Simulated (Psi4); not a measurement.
# Si4H10 (SMILES [SiH3][SiH]([SiH3])[SiH3]): wB97X/6-31G(d) (spherical functions), part 2 of 2

Psi4 1.11. Earlier steps stand in the parts before.

## Step 3: The doublet cation at the same level

Input file job.py:

```python
import psi4

psi4.set_memory('2200 MB')
psi4.set_num_threads(1)
psi4.core.set_output_file('run.log', False)

m = psi4.geometry("""
1 2
Si    -1.586600     0.449770    -1.468220
Si    -0.437700    -0.033320     0.509060
Si     1.124000     1.651140     0.941090
Si     0.660040    -2.085920     0.297480
H     -2.588800    -0.607930    -1.768740
H     -2.287510     1.758070    -1.365710
H     -0.615640     0.517850    -2.593590
H     -1.409520    -0.107160     1.639330
H      2.091010     1.722300    -0.187470
H      1.875310     1.366450     2.193260
H      0.452630     2.971990     1.075490
H      1.404530    -2.417500     1.542160
H      1.628750    -2.008150    -0.829180
H     -0.310500    -3.177580     0.015050
symmetry c1
no_reorient
no_com
""")

psi4.set_options({
    'basis': '6-31G*',
    'reference': 'uks',
    'puream': True,
    'e_convergence': 1e-09,
    'd_convergence': 1e-08,
    'scf_type': 'pk',
    'dft_radial_points': 99,
    'dft_spherical_points': 590,
    'maxiter': 100,
})

energy_value, wavefunction = psi4.energy('wb97x', return_wfn=True)
print(f'wb97x energy: {energy_value:.10f} Eh')
```

The run is started by

```sh
$ python job.py
```

run.log:

```text
=> Loading Basis Set <=

    Name: 6-31G*
    Role: ORBITAL
    Keyword: BASIS

         ---------------------------------------------------------
                                   SCF
                              UKS Reference
                        1 Threads,   2098 MiB Core
         ---------------------------------------------------------

  ==> Geometry <==

    Molecular point group: c1
    Full point group: C1

    Geometry (in Angstrom), charge = 1, multiplicity = 2:

       Center              X                  Y                   Z               Mass
    ------------   -----------------  -----------------  -----------------  -----------------
         SI          -1.586600000000     0.449770000000    -1.468220000000    27.976926534650
         SI          -0.437700000000    -0.033320000000     0.509060000000    27.976926534650
         SI           1.124000000000     1.651140000000     0.941090000000    27.976926534650
         SI           0.660040000000    -2.085920000000     0.297480000000    27.976926534650
         H           -2.588800000000    -0.607930000000    -1.768740000000     1.007825032230
         H           -2.287510000000     1.758070000000    -1.365710000000     1.007825032230
         H           -0.615640000000     0.517850000000    -2.593590000000     1.007825032230
         H           -1.409520000000    -0.107160000000     1.639330000000     1.007825032230
         H            2.091010000000     1.722300000000    -0.187470000000     1.007825032230
         H            1.875310000000     1.366450000000     2.193260000000     1.007825032230
         H            0.452630000000     2.971990000000     1.075490000000     1.007825032230
         H            1.404530000000    -2.417500000000     1.542160000000     1.007825032230
         H            1.628750000000    -2.008150000000    -0.829180000000     1.007825032230
         H           -0.310500000000    -3.177580000000     0.015050000000     1.007825032230

  Running in c1 symmetry.

  Rotational constants: A =      0.06276  B =      0.06276  C =      0.03484 [cm^-1]
  Rotational constants: A =   1881.64697  B =   1881.56893  C =   1044.61722 [MHz]
  Nuclear repulsion =  328.836297667382382

  Charge       = 1
  Multiplicity = 2
  Electrons    = 65
  Nalpha       = 33
  Nbeta        = 32

  ==> Algorithm <==

  SCF Algorithm Type is PK.
  DIIS enabled.
  MOM disabled.
  Fractional occupation disabled.
  Guess Type is SAD.
  Energy threshold   = 1.00e-09
  Density threshold  = 1.00e-08
  Integral threshold = 1.00e-12

  ==> Primary Basis <==

  Basis Set: 6-31G*
    Blend: 6-31G*
    Number of shells: 52
    Number of basis functions: 92
    Number of Cartesian functions: 96
    Spherical Harmonics?: true
    Max angular momentum: 2

  ==> DFT Potential <==

   => LibXC <=

    Version 7.1.2

   => Composite Functional: WB97X <=

    wB97X Hyb-GGA Exchange-Correlation Functional

    Deriv               =              1
    GGA                 =           TRUE
    Meta                =          FALSE

    Exchange Hybrid     =           TRUE
    MP2 Hybrid          =          FALSE

   => Exchange-Correlation Functionals <=

    1.0000   wB97X range-separated functional

   => Exact (HF) Exchange <=

    0.8423            HF,LR [omega = 0.3000]
    0.1577               HF

   => LibXC Density Thresholds  <==

    XC_HYB_GGA_XC_WB97X:  1.00E-14

   => Molecular Quadrature <=

    Radial Scheme          =       TREUTLER
    Pruning Scheme         =           NONE
    Nuclear Scheme         =       TREUTLER

    Blocking Scheme        =         OCTREE
    BS radius alpha        =              1
    Pruning alpha          =              1
    Radial Points          =             99
    Spherical Points       =            590
    Total Points           =         768639
    Total Blocks           =           5354
    Max Points             =            256
    Max Functions          =             89
    Weights Tolerance      =       1.00E-15

  ==> Integral Setup <==

  Using in-core PK algorithm.
   Calculation information:
      Number of atoms:                  14
      Number of AO shells:              52
      Number of primitives:            148
      Number of atomic orbitals:        96
      Number of basis functions:        92

      Integral cutoff                 1.00e-12
      Number of threads:                 1

  Performing in-core PK
  Using 27458343 doubles for integral storage.
  We computed 768521 shell quartets total.
  Whereas there are 950131 unique shell quartets.

  Computing range-separated integrals for PK
  We computed 768521 wK shell quartets total.
  Whereas there are 950131 wK unique shell quartets.

  ==> DiskJK: Disk-Based J/K Matrices <==

    J tasked:                  Yes
    K tasked:                  Yes
    wK tasked:                 Yes
    Omega:               3.000E-01
    Memory [MiB]:              546
    Schwarz Cutoff:          1E-12

  Cached 50.0% of DFT collocation blocks in 0.753 [GiB].

  Minimum eigenvalue in the overlap matrix is 4.5883137122E-03.
  Reciprocal condition number of the overlap matrix is 9.6757306947E-04.
    Using symmetric orthogonalization.

  ==> Pre-Iterations <==

  SCF Guess: Superposition of Atomic Densities via on-the-fly atomic UHF (no occupation information).

   -------------------------
    Irrep   Nso     Nmo
   -------------------------
     A         92      92
   -------------------------
    Total      92      92
   -------------------------

  ==> Iterations <==

                        Total Energy        Delta E     RMS |[F,P]|

   @UKS iter SAD: -1162.90033719394705   -1.16290e+03   0.00000e+00
   @UKS iter   1: -1163.46805388337179   -5.67717e-01   1.78596e-03 ADIIS/DIIS
   @UKS iter   2: -1163.50291700612001   -3.48631e-02   5.21570e-04 ADIIS/DIIS
   @UKS iter   3: -1163.50756169472174   -4.64469e-03   2.54818e-04 ADIIS/DIIS
   @UKS iter   4: -1163.50879811436812   -1.23642e-03   9.59784e-05 DIIS
   @UKS iter   5: -1163.50919297185465   -3.94857e-04   4.70423e-05 DIIS
   @UKS iter   6: -1163.50930783379954   -1.14862e-04   1.92004e-05 DIIS
   @UKS iter   7: -1163.50932680036112   -1.89666e-05   6.77714e-06 DIIS
   @UKS iter   8: -1163.50932842599536   -1.62563e-06   3.18928e-06 DIIS
   @UKS iter   9: -1163.50932894922926   -5.23234e-07   1.71692e-06 DIIS
   @UKS iter  10: -1163.50932915988801   -2.10659e-07   1.24259e-06 DIIS
   @UKS iter  11: -1163.50932932639512   -1.66507e-07   6.08454e-07 DIIS
   @UKS iter  12: -1163.50932937320886   -4.68137e-08   3.08749e-07 DIIS
   @UKS iter  13: -1163.50932938290634   -9.69749e-09   1.91704e-07 DIIS
   @UKS iter  14: -1163.50932938740903   -4.50268e-09   1.57169e-07 DIIS
   @UKS iter  15: -1163.50932938947585   -2.06683e-09   1.46988e-07 DIIS
   @UKS iter  16: -1163.50932939253948   -3.06363e-09   1.47906e-07 DIIS
   @UKS iter  17: -1163.50932939352560   -9.86120e-10   1.47351e-07 DIIS
   @UKS iter  18: -1163.50932939650647   -2.98087e-09   1.47165e-07 DIIS
   @UKS iter  19: -1163.50932940288794   -6.38147e-09   1.46253e-07 DIIS
   @UKS iter  20: -1163.50932944433725   -4.14493e-08   1.40827e-07 DIIS
   @UKS iter  21: -1163.50932959714282   -1.52806e-07   1.42190e-07 DIIS
   @UKS iter  22: -1163.50932962132902   -2.41862e-08   1.31586e-07 DIIS
   @UKS iter  23: -1163.50932978795390   -1.66625e-07   3.18890e-07 DIIS
   @UKS iter  24: -1163.50932980540506   -1.74512e-08   5.17646e-07 DIIS
   @UKS iter  25: -1163.50932985535042   -4.99454e-08   6.55037e-07 DIIS
   @UKS iter  26: -1163.50932985678901   -1.43859e-09   7.23133e-07 DIIS
   @UKS iter  27: -1163.50932987964052   -2.28515e-08   7.01765e-07 DIIS
   @UKS iter  28: -1163.50932988119439   -1.55387e-09   3.12913e-07 DIIS
   @UKS iter  29: -1163.50932988831164   -7.11725e-09   2.63934e-07 DIIS
   @UKS iter  30: -1163.50932988942441   -1.11277e-09   3.77829e-08 DIIS
   @UKS iter  31: -1163.50932988942577   -1.36424e-12   1.88446e-08 DIIS
   @UKS iter  32: -1163.50932988944987   -2.41016e-11   5.65671e-09 DIIS
  Energy and wave function converged.

  ==> Post-Iterations <==

   Electrons on quadrature grid:
      Nalpha   =   33.0000019940 ; deviation = 1.994e-06
      Nbeta    =   32.0000021130 ; deviation = 2.113e-06
      Ntotal   =   65.0000041070 ; deviation = 4.107e-06

   @Spin Contamination Metric:   8.047079273E-03
   @S^2 Expected:                7.500000000E-01
   @S^2 Observed:                7.580470793E-01
   @S   Expected:                5.000000000E-01
   @S   Observed:                5.000000000E-01

    Orbital Energies [Eh]
    ---------------------

    Alpha Occupied:

       1A    -66.331954     2A    -66.325101     3A    -66.284465
       4A    -66.283981     5A     -5.598797     6A     -5.593610
       7A     -5.552357     8A     -5.551882     9A     -3.958788
      10A     -3.954289    11A     -3.951370    12A     -3.951329
      13A     -3.946018    14A     -3.945638    15A     -3.909259
      16A     -3.908752    17A     -3.906243    18A     -3.906015
      19A     -3.905781    20A     -3.905553    21A     -0.931892
      22A     -0.857900    23A     -0.832317    24A     -0.773631
      25A     -0.664807    26A     -0.656810    27A     -0.639633
      28A     -0.628425    29A     -0.618333    30A     -0.611545
      31A     -0.605046    32A     -0.590061    33A     -0.563989

    Alpha Virtual:

      34A     -0.112871    35A     -0.110606    36A     -0.100646
      37A     -0.082965    38A     -0.070116    39A     -0.066851
      40A     -0.008267    41A      0.006817    42A      0.018448
      43A      0.041759    44A      0.049390    45A      0.053577
      46A      0.062111    47A      0.101401    48A      0.108466
      49A      0.115968    50A      0.140989    51A      0.153201
      52A      0.159785    53A      0.179756    54A      0.188102
      55A      0.194701    56A      0.211341    57A      0.214421
      58A      0.223327    59A      0.232935    60A      0.360259
      61A      0.372124    62A      0.382868    63A      0.390786
      64A      0.412737    65A      0.481414    66A      0.496946
      67A      0.513884    68A      0.541249    69A      0.556117
      70A      0.571557    71A      0.600239    72A      0.601064
      73A      0.617076    74A      0.625395    75A      0.636467
      76A      0.639717    77A      0.653678    78A      0.675375
      79A      0.682580    80A      0.706928    81A      0.823636
      82A      0.842044    83A      0.996710    84A      1.048988
      85A      1.065581    86A      1.077538    87A      1.092553
      88A      1.101416    89A      1.121335    90A      1.126014
      91A      1.141763    92A      1.143731

    Beta Occupied:

       1A    -66.330633     2A    -66.323721     3A    -66.284167
       4A    -66.283693     5A     -5.597722     6A     -5.592572
       7A     -5.552103     8A     -5.551637     9A     -3.954733
      10A     -3.950730    11A     -3.950649    12A     -3.949642
      13A     -3.945344    14A     -3.945110    15A     -3.908264
      16A     -3.907791    17A     -3.906114    18A     -3.905840
      19A     -3.905656    20A     -3.905384    21A     -0.906055
      22A     -0.837761    23A     -0.827037    24A     -0.757302
      25A     -0.654521    26A     -0.648504    27A     -0.627388
      28A     -0.622013    29A     -0.611440    30A     -0.608546
      31A     -0.593589    32A     -0.551499

    Beta Virtual:

      33A     -0.351881    34A     -0.096947    35A     -0.094950
      36A     -0.088422    37A     -0.073325    38A     -0.064334
      39A     -0.062917    40A      0.001000    41A      0.008629
      42A      0.023584    43A      0.046617    44A      0.053676
      45A      0.055652    46A      0.063716    47A      0.105433
      48A      0.113280    49A      0.119759    50A      0.143816
      51A      0.156031    52A      0.162357    53A      0.182733
      54A      0.189449    55A      0.197470    56A      0.212476
      57A      0.228021    58A      0.234514    59A      0.235936
      60A      0.371538    61A      0.378119    62A      0.398993
      63A      0.400169    64A      0.414705    65A      0.492958
      66A      0.512639    67A      0.521601    68A      0.556329
      69A      0.563459    70A      0.578550    71A      0.604178
      72A      0.604959    73A      0.624839    74A      0.627699
      75A      0.638382    76A      0.641246    77A      0.654829
      78A      0.685669    79A      0.694819    80A      0.717993
      81A      0.837005    82A      0.848974    83A      0.999566
      84A      1.061877    85A      1.071032    86A      1.082777
      87A      1.097742    88A      1.103486    89A      1.125488
      90A      1.127966    91A      1.145009    92A      1.145939

    Final Occupation by Irrep:
              A
    DOCC [    32 ]
    SOCC [     1 ]
    NA   [    33 ]
    NB   [    32 ]

  @UKS Final Energy: -1163.50932988944987

   => Energetics <=

    Nuclear Repulsion Energy =            328.8362976673823823
    One-Electron Energy =               -2254.0711059564682728
    Two-Electron Energy =                 826.7829717977177779
    DFT Exchange-Correlation Energy =     -65.0574933980817747
    Empirical Dispersion Energy =           0.0000000000000000
    VV10 Nonlocal Energy =                  0.0000000000000000
    Total Energy =                      -1163.5093298894496456

  UHF NO Occupations:
  HONO-2 :   31  A 1.9993029
  HONO-1 :   32  A 1.9974782
  HONO-0 :   33  A 1.0000000
  LUNO+0 :   34  A 0.0025218
  LUNO+1 :   35  A 0.0006971
  LUNO+2 :   36  A 0.0003923
  LUNO+3 :   37  A 0.0002013

Computation Completed

Properties will be evaluated at   0.000000,   0.000000,   0.000000 [a0]

Properties computed using the SCF density matrix

 Multipole Moments:

 ------------------------------------------------------------------------------------
     Multipole            Electronic (a.u.)      Nuclear  (a.u.)        Total (a.u.)
 ------------------------------------------------------------------------------------

 L = 1.  Multiply by 2.5417464519 to convert [e a0] to [Debye]
 Dipole X            :          5.2638176           -5.9023328           -0.6385152
 Dipole Y            :          0.5532079           -0.4502839            0.1029240
 Dipole Z            :         -7.0338969            6.8641278           -0.1697691
 Magnitude           :                                                    0.6686677

 ------------------------------------------------------------------------------------

	total time  =         72 seconds =       1.20 minutes
```

Standard output:

```text
wb97x energy: -1163.5093298894 Eh
```

It took 74 s on 1 thread of Intel Xeon 6975P-C (Granite Rapids), shared host; peak memory 1.3 GiB.

## Step 4: Results

This closing draws on all 2 parts.

Level: wB97X/6-31G* (spherical functions).

| quantity | value |
| --- | --- |
| singlet Si4H10: total energy | -1163.87267 Eh |
| singlet Si4H10: dipole moment | 0.12 D |
| singlet Si4H10: HOMO energy | -10.16 eV |
| singlet Si4H10: LUMO energy | 2.04 eV |
| singlet Si4H10: HOMO–LUMO gap | 12.20 eV |
| doublet cation: total energy | -1163.50933 Eh |
| doublet cation: HOMO energy (highest over α and β) | -15.01 eV |
| doublet cation: LUMO energy (lowest over α and β) | -9.58 eV |
| doublet cation: ⟨S²⟩ | 0.758 |
| vertical ionisation energy (to the doublet cation) | 9.887 eV |

**Reading.** The vertical ionisation energy comes to 9.89 eV (954 kJ/mol). −ε(HOMO) before ionisation, 10.16 eV, is 0.27 eV above this ionisation energy. With no_com the log's rotational constants are taken about the origin, not the centre of mass, so they aren't the molecule's.
